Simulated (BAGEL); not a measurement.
# One shape, several levels: C2H4OSi (SMILES O=C=C[SiH3])

Aim: a comparison of 5 runs (HF/STO-3G, HF/3-21G, HF/6-31G*, HF/def2-SVPD, B3LYP/6-31G*) of C2H4OSi. 

Program for the calculation: BAGEL 1.2.2.

2 further runs of the same task are left out: 1 that didn't finish, 1 set aside as unsound or not needed.

### Step 1. Starting point

The species is C2H4OSi (8 atoms), meant as a singlet with charge 0. SMILES: `O=C=C[SiH3]`. One bond was lengthened or shortened from a relaxed shape.

Bond lengths: O1–C2 1.155 Å, C2–C3 1.699 Å, C3–Si4 1.847 Å, C3–H5 1.084 Å, Si4–H6 1.486 Å, Si4–H7 1.486 Å, Si4–H8 1.484 Å. Angles: O1–C2–C3 178.2°, C2–C3–Si4 120.3°, C2–C3–H5 117.2°, Si4–C3–H5 122.5°, C3–Si4–H6 110.7°, C3–Si4–H7 110.7°, C3–Si4–H8 108.0°, H6–Si4–H7 108.1°, H6–Si4–H8 109.6°, H7–Si4–H8 109.6°.

### Step 2. The energy at HF/STO-3G (density fitting with qzvpp-jkfit) (run 1)

input.json reads:

```json
{ "bagel" : [

{
  "title" : "molecule",
  "basis" : "sto-3g",
  "df_basis" : "qzvpp-jkfit",
  "angstrom" : true,
  "geometry" : [
    { "atom" : "O", "xyz" : [       1.530402,      -1.499944,       2.260736 ] },
    { "atom" : "C", "xyz" : [       1.282902,      -0.859744,       1.331336 ] },
    { "atom" : "C", "xyz" : [       0.866900,       0.072100,      -0.027300 ] },
    { "atom" : "Si", "xyz" : [      -0.904900,       0.278600,      -0.507900 ] },
    { "atom" : "H", "xyz" : [       1.678700,       0.527300,      -0.583100 ] },
    { "atom" : "H", "xyz" : [      -1.291100,       1.713700,      -0.489300 ] },
    { "atom" : "H", "xyz" : [      -1.142900,      -0.245400,      -1.878100 ] },
    { "atom" : "H", "xyz" : [      -1.735900,      -0.474000,       0.465000 ] }
  ]
},

{
  "title" : "hf"
},

{
  "title" : "print",
  "file" : "orbitals.molden",
  "orbitals" : true
}

]}
```

Launch:

```sh
$ BAGEL_NUM_THREADS=1 BAGEL input.json > input.out
```

The log of the run:

```text
* using 1 threads per process

  ===============================================================
  ===============================================================

  *** Geometry ***

  { "atom" : "O", "xyz" : [      2.892041,     -2.834483,      4.272172 ] },
  { "atom" : "C", "xyz" : [      2.424333,     -1.624681,      2.515860 ] },
  { "atom" : "C", "xyz" : [      1.638204,      0.136249,     -0.051590 ] },
  { "atom" : "Si", "xyz" : [     -1.710013,      0.526478,     -0.959792 ] },
  { "atom" : "H", "xyz" : [      3.172283,      0.996453,     -1.101899 ] },
  { "atom" : "H", "xyz" : [     -2.439825,      3.238424,     -0.924643 ] },
  { "atom" : "H", "xyz" : [     -2.159768,     -0.463739,     -3.549095 ] },
  { "atom" : "H", "xyz" : [     -3.280376,     -0.895730,      0.878723 ] },

  Number of auxiliary basis functions:      427

  Since a DF basis is specified, we compute 2- and 3-index integrals:
    o Being stored without compression. Storage requirement is 0.003 GB

  Number of basis functions:       28
  Number of electrons      :       38

    * METHOD: MOLECULE                             0.12

  *** RHF ***

  === Nuclear Repulsion ===
   128.2964078539

      * DIIS with orbital gradients will be used.

  === RHF iteration (sto-3g) ===
      0       -436.30965459          0.02224288           0.02
      1       -436.36891651          0.01564634           0.01
      2       -436.40512270          0.00185319           0.01
      3       -436.40611960          0.00106602           0.01
      4       -436.40640121          0.00026417           0.01
      5       -436.40644581          0.00010308           0.01
      6       -436.40645300          0.00001541           0.01
      7       -436.40645313          0.00000386           0.01
      8       -436.40645314          0.00000133           0.01
      9       -436.40645314          0.00000065           0.01
     10       -436.40645314          0.00000031           0.01
     11       -436.40645314          0.00000012           0.01
     12       -436.40645314          0.00000007           0.01
     13       -436.40645314          0.00000001           0.01
     14       -436.40645314          0.00000001           0.01
    * SCF iteration converged.

    * Permanent dipole moment:
           (   -0.176055,     0.153638,    -0.235069) a.u.

    * METHOD: HF                                   0.28

    * METHOD: PRINT                                0.00

  ===============================================================
```

Run time: 0.56 s. Hardware: 1 thread of Arm Neoverse V2, shared host.

### Step 3. The energy at HF/3-21G (density fitting with qzvpp-jkfit) (run 2)

input.json reads:

```json
{ "bagel": [

{
  "title": "molecule",
  "basis": "3-21g",
  "df_basis": "qzvpp-jkfit",
  "angstrom": true,
  "geometry": [
    { "atom": "O", "xyz": [    1.530402,   -1.499944,    2.260736 ] },
    { "atom": "C", "xyz": [    1.282902,   -0.859744,    1.331336 ] },
    { "atom": "C", "xyz": [    0.866900,    0.072100,   -0.027300 ] },
    { "atom": "Si", "xyz": [   -0.904900,    0.278600,   -0.507900 ] },
    { "atom": "H", "xyz": [    1.678700,    0.527300,   -0.583100 ] },
    { "atom": "H", "xyz": [   -1.291100,    1.713700,   -0.489300 ] },
    { "atom": "H", "xyz": [   -1.142900,   -0.245400,   -1.878100 ] },
    { "atom": "H", "xyz": [   -1.735900,   -0.474000,    0.465000 ] }
  ]
},
{
  "title": "hf"
},
{
  "title": "print",
  "file": "orbitals.molden",
  "orbitals": true
}

]}
```

Launch:

```sh
$ BAGEL_NUM_THREADS=1 BAGEL input.json > input.out
```

The log of the run:

```text
* using 1 threads per process

  ===============================================================
  ===============================================================

  *** Geometry ***

  { "atom" : "O", "xyz" : [      2.892041,     -2.834483,      4.272172 ] },
  { "atom" : "C", "xyz" : [      2.424333,     -1.624681,      2.515860 ] },
  { "atom" : "C", "xyz" : [      1.638204,      0.136249,     -0.051590 ] },
  { "atom" : "Si", "xyz" : [     -1.710013,      0.526478,     -0.959792 ] },
  { "atom" : "H", "xyz" : [      3.172283,      0.996453,     -1.101899 ] },
  { "atom" : "H", "xyz" : [     -2.439825,      3.238424,     -0.924643 ] },
  { "atom" : "H", "xyz" : [     -2.159768,     -0.463739,     -3.549095 ] },
  { "atom" : "H", "xyz" : [     -3.280376,     -0.895730,      0.878723 ] },

  Number of auxiliary basis functions:      427

  Since a DF basis is specified, we compute 2- and 3-index integrals:
    o Being stored without compression. Storage requirement is 0.008 GB

  Number of basis functions:       48
  Number of electrons      :       38

    * METHOD: MOLECULE                             0.12

  *** RHF ***

  === Nuclear Repulsion ===
   128.2964078539

      * DIIS with orbital gradients will be used.

  === RHF iteration (3-21g) ===
      0       -439.22415324          0.02597328           0.03
      1       -439.28346681          0.02198373           0.03
      2       -439.34742115          0.00252364           0.03
      3       -439.34902829          0.00146662           0.03
      4       -439.34947691          0.00025778           0.03
      5       -439.34951693          0.00009910           0.03
      6       -439.34952279          0.00003189           0.03
      7       -439.34952341          0.00001062           0.03
      8       -439.34952348          0.00000276           0.03
      9       -439.34952348          0.00000140           0.03
     10       -439.34952348          0.00000084           0.03
     11       -439.34952348          0.00000030           0.03
     12       -439.34952348          0.00000014           0.03
     13       -439.34952348          0.00000005           0.03
     14       -439.34952348          0.00000002           0.03
     15       -439.34952348          0.00000001           0.03
    * SCF iteration converged.

    * Permanent dipole moment:
           (   -0.251436,    -0.036047,     0.024575) a.u.

    * METHOD: HF                                   0.50

    * METHOD: PRINT                                0.00

  ===============================================================
```

Wall time 0.8 s (1 thread of Arm Neoverse V2, shared host).

### Step 4. A single-point energy at HF/6-31G(d) (density fitting with qzvpp-jkfit, spherical functions) (run 3)

Edit input.json of step 3 so:

```diff
@@ -4,5 +4,5 @@
   "title": "molecule",
-  "basis": "3-21g",
+  "basis": "6-31gs.json",
   "df_basis": "qzvpp-jkfit",
-  "angstrom": true,
+  "angstrom": "true",
   "geometry": [
@@ -19,3 +19,4 @@
 {
-  "title": "hf"
+  "title": "hf",
+  "charge": 0
 },
@@ -24,3 +25,3 @@
   "file": "orbitals.molden",
-  "orbitals": true
+  "orbitals": "true"
 }
```

The basis set 6-31G* is read from a file made from the Basis Set Exchange's data (not shown).

Launch:

```sh
$ BAGEL_NUM_THREADS=1 BAGEL input.json > input.out
```

The log of the run:

```text
* using 1 threads per process

  ===============================================================
  ===============================================================

  *** Geometry ***

  { "atom" : "O", "xyz" : [      2.892041,     -2.834483,      4.272172 ] },
  { "atom" : "C", "xyz" : [      2.424333,     -1.624681,      2.515860 ] },
  { "atom" : "C", "xyz" : [      1.638204,      0.136249,     -0.051590 ] },
  { "atom" : "Si", "xyz" : [     -1.710013,      0.526478,     -0.959792 ] },
  { "atom" : "H", "xyz" : [      3.172283,      0.996453,     -1.101899 ] },
  { "atom" : "H", "xyz" : [     -2.439825,      3.238424,     -0.924643 ] },
  { "atom" : "H", "xyz" : [     -2.159768,     -0.463739,     -3.549095 ] },
  { "atom" : "H", "xyz" : [     -3.280376,     -0.895730,      0.878723 ] },

  Number of auxiliary basis functions:      427

  Since a DF basis is specified, we compute 2- and 3-index integrals:
    o Being stored without compression. Storage requirement is 0.016 GB

  Number of basis functions:       68
  Number of electrons      :       38

    * METHOD: MOLECULE                             0.16

  *** RHF ***

  === Nuclear Repulsion ===
   128.2964078539

      * DIIS with orbital gradients will be used.

  === RHF iteration (6-31gs.json) ===
      0       -441.56248968          0.02170426           0.04
      1       -441.63770203          0.01844644           0.04
      2       -441.72480383          0.00225437           0.04
      3       -441.72719521          0.00100193           0.04
      4       -441.72759869          0.00019992           0.04
      5       -441.72762909          0.00009940           0.04
      6       -441.72763654          0.00004247           0.04
      7       -441.72763845          0.00001404           0.04
      8       -441.72763859          0.00000891           0.04
      9       -441.72763861          0.00000297           0.04
     10       -441.72763862          0.00000137           0.04
     11       -441.72763862          0.00000037           0.04
     12       -441.72763862          0.00000017           0.04
     13       -441.72763862          0.00000008           0.04
     14       -441.72763862          0.00000004           0.04
     15       -441.72763862          0.00000002           0.04
     16       -441.72763862          0.00000001           0.04
     17       -441.72763862          0.00000000           0.04
    * SCF iteration converged.

    * Permanent dipole moment:
           (   -0.318986,    -0.010368,    -0.018927) a.u.

    * METHOD: HF                                   0.85

    * METHOD: PRINT                                0.01

  ===============================================================
```

It took 1.2 s on 1 thread of Arm Neoverse V2, shared host.

Run 4 isn't shown in full; the table further down has it.

### Step 5. The energy at B3LYP/6-31G(d) (density fitting with qzvpp-jkfit, spherical functions) (run 5)

input.json reads:

```json
{ "bagel" : [

{
  "title" : "molecule",
  "basis" : "6-31gs.json",
  "df_basis" : "qzvpp-jkfit",
  "angstrom" : true,
  "geometry" : [
    { "atom" : "O", "xyz" : [       1.530402,      -1.499944,       2.260736 ] },
    { "atom" : "C", "xyz" : [       1.282902,      -0.859744,       1.331336 ] },
    { "atom" : "C", "xyz" : [       0.866900,       0.072100,      -0.027300 ] },
    { "atom" : "Si", "xyz" : [      -0.904900,       0.278600,      -0.507900 ] },
    { "atom" : "H", "xyz" : [       1.678700,       0.527300,      -0.583100 ] },
    { "atom" : "H", "xyz" : [      -1.291100,       1.713700,      -0.489300 ] },
    { "atom" : "H", "xyz" : [      -1.142900,      -0.245400,      -1.878100 ] },
    { "atom" : "H", "xyz" : [      -1.735900,      -0.474000,       0.465000 ] }
  ]
},

{ "title" : "ks", "xc_func" : "b3lyp" },

{ "title" : "print", "file" : "orbitals.molden", "orbitals" : true }

]}
```

The basis set 6-31G* is read from a file made from the Basis Set Exchange's data (not shown).

Launch:

```sh
$ BAGEL_NUM_THREADS=1 BAGEL input.json > input.out
```

The log of the run:

```text
* using 1 threads per process

  ===============================================================
  ===============================================================

  *** Geometry ***

  { "atom" : "O", "xyz" : [      2.892041,     -2.834483,      4.272172 ] },
  { "atom" : "C", "xyz" : [      2.424333,     -1.624681,      2.515860 ] },
  { "atom" : "C", "xyz" : [      1.638204,      0.136249,     -0.051590 ] },
  { "atom" : "Si", "xyz" : [     -1.710013,      0.526478,     -0.959792 ] },
  { "atom" : "H", "xyz" : [      3.172283,      0.996453,     -1.101899 ] },
  { "atom" : "H", "xyz" : [     -2.439825,      3.238424,     -0.924643 ] },
  { "atom" : "H", "xyz" : [     -2.159768,     -0.463739,     -3.549095 ] },
  { "atom" : "H", "xyz" : [     -3.280376,     -0.895730,      0.878723 ] },

  Number of auxiliary basis functions:      427

  Since a DF basis is specified, we compute 2- and 3-index integrals:
    o Being stored without compression. Storage requirement is 0.016 GB

  Number of basis functions:       68
  Number of electrons      :       38

    * METHOD: MOLECULE                             0.16

  *** Kohn-Sham DFT ***

    * Removing 12891 points whose weight is below 1.00e-10
    * Grid points: 106357

  === Nuclear Repulsion ===
   128.2964078539

       - DIIS with orbital gradients will be used.

  === KS iteration (b3lyp / 6-31gs.json) ===
      0       -417.36651435          0.13540220           0.28
      1       -393.04386043          0.11311679           0.27
      2       -287.56698020          0.21805568           0.26
      3       -424.03268393          0.12092809           0.26
      4       -430.40579509          0.10339159           0.26
      5       -430.59313758          0.10363676           0.26
      6       -429.71917431          0.10991243           0.26
      7       -382.80139201          0.12569302           0.26
      8       -442.70005784          0.03917169           0.26
      9       -442.29824695          0.05874942           0.26
     10       -443.17359461          0.00985231           0.26
     11       -443.19544075          0.00929579           0.26
     12       -443.20991026          0.00580032           0.26
     13       -443.22258812          0.00087588           0.26
     14       -443.22282873          0.00014657           0.26
     15       -443.22283759          0.00008563           0.26
     16       -443.22284046          0.00001095           0.26
     17       -443.22284050          0.00000365           0.26
     18       -443.22284050          0.00000290           0.26
     19       -443.22284051          0.00000046           0.26
     20       -443.22284051          0.00000010           0.26
     21       -443.22284051          0.00000002           0.26
     22       -443.22284051          0.00000001           0.26
    * SCF iteration converged.

    * Permanent dipole moment:
           (   -0.270395,    -0.041178,     0.029609) a.u.

    * METHOD: KS                                   6.48

    * METHOD: PRINT                                0.01

  ===============================================================
```

Wall time 6.9 s (1 thread of Arm Neoverse V2, shared host); peak memory 0.35 GiB.

### Step 6. The series

```
run                                                                 level  energy (Eh)  dipole moment (D)  HOMO energy (eV)  LUMO energy (eV)  wall time
  1                          HF/STO-3G (density fitting with qzvpp-jkfit)  -436.406453               0.84             -5.16              6.85     0.56 s
  2                           HF/3-21G (density fitting with qzvpp-jkfit)  -439.349523               0.65             -8.57              2.93      0.8 s
  3     HF/6-31G* (density fitting with qzvpp-jkfit, spherical functions)  -441.727639               0.81             -8.62              2.97      1.2 s
  4                       HF/def2-SVPD (density fitting with qzvpp-jkfit)  -441.549608               0.75             -8.85              2.22        2 s
  5  B3LYP/6-31G* (density fitting with qzvpp-jkfit, spherical functions)  -443.222841               0.70             -5.89             -1.55      6.9 s
```

### Step 7. Outcome

| quantity | value |
| --- | --- |
| run 5: total energy | -443.22284 Eh |
| run 5: dipole moment | 0.70 D |
| run 5: HOMO energy | -5.89 eV |
| run 5: LUMO energy | -1.55 eV |
| run 5: HOMO–LUMO gap | 4.34 eV |

In words: The dipole moment (its size) runs from 0.65 D (HF/3-21G) to 0.84 D (HF/STO-3G). The HOMO–LUMO gap runs from 4.34 eV (B3LYP/6-31G*) to 12.01 eV (HF/STO-3G). The two ends differ in method and basis. In run 1 the basis is minimal, so the values are rough. All runs together took 12 s, the longest 6.9 s.
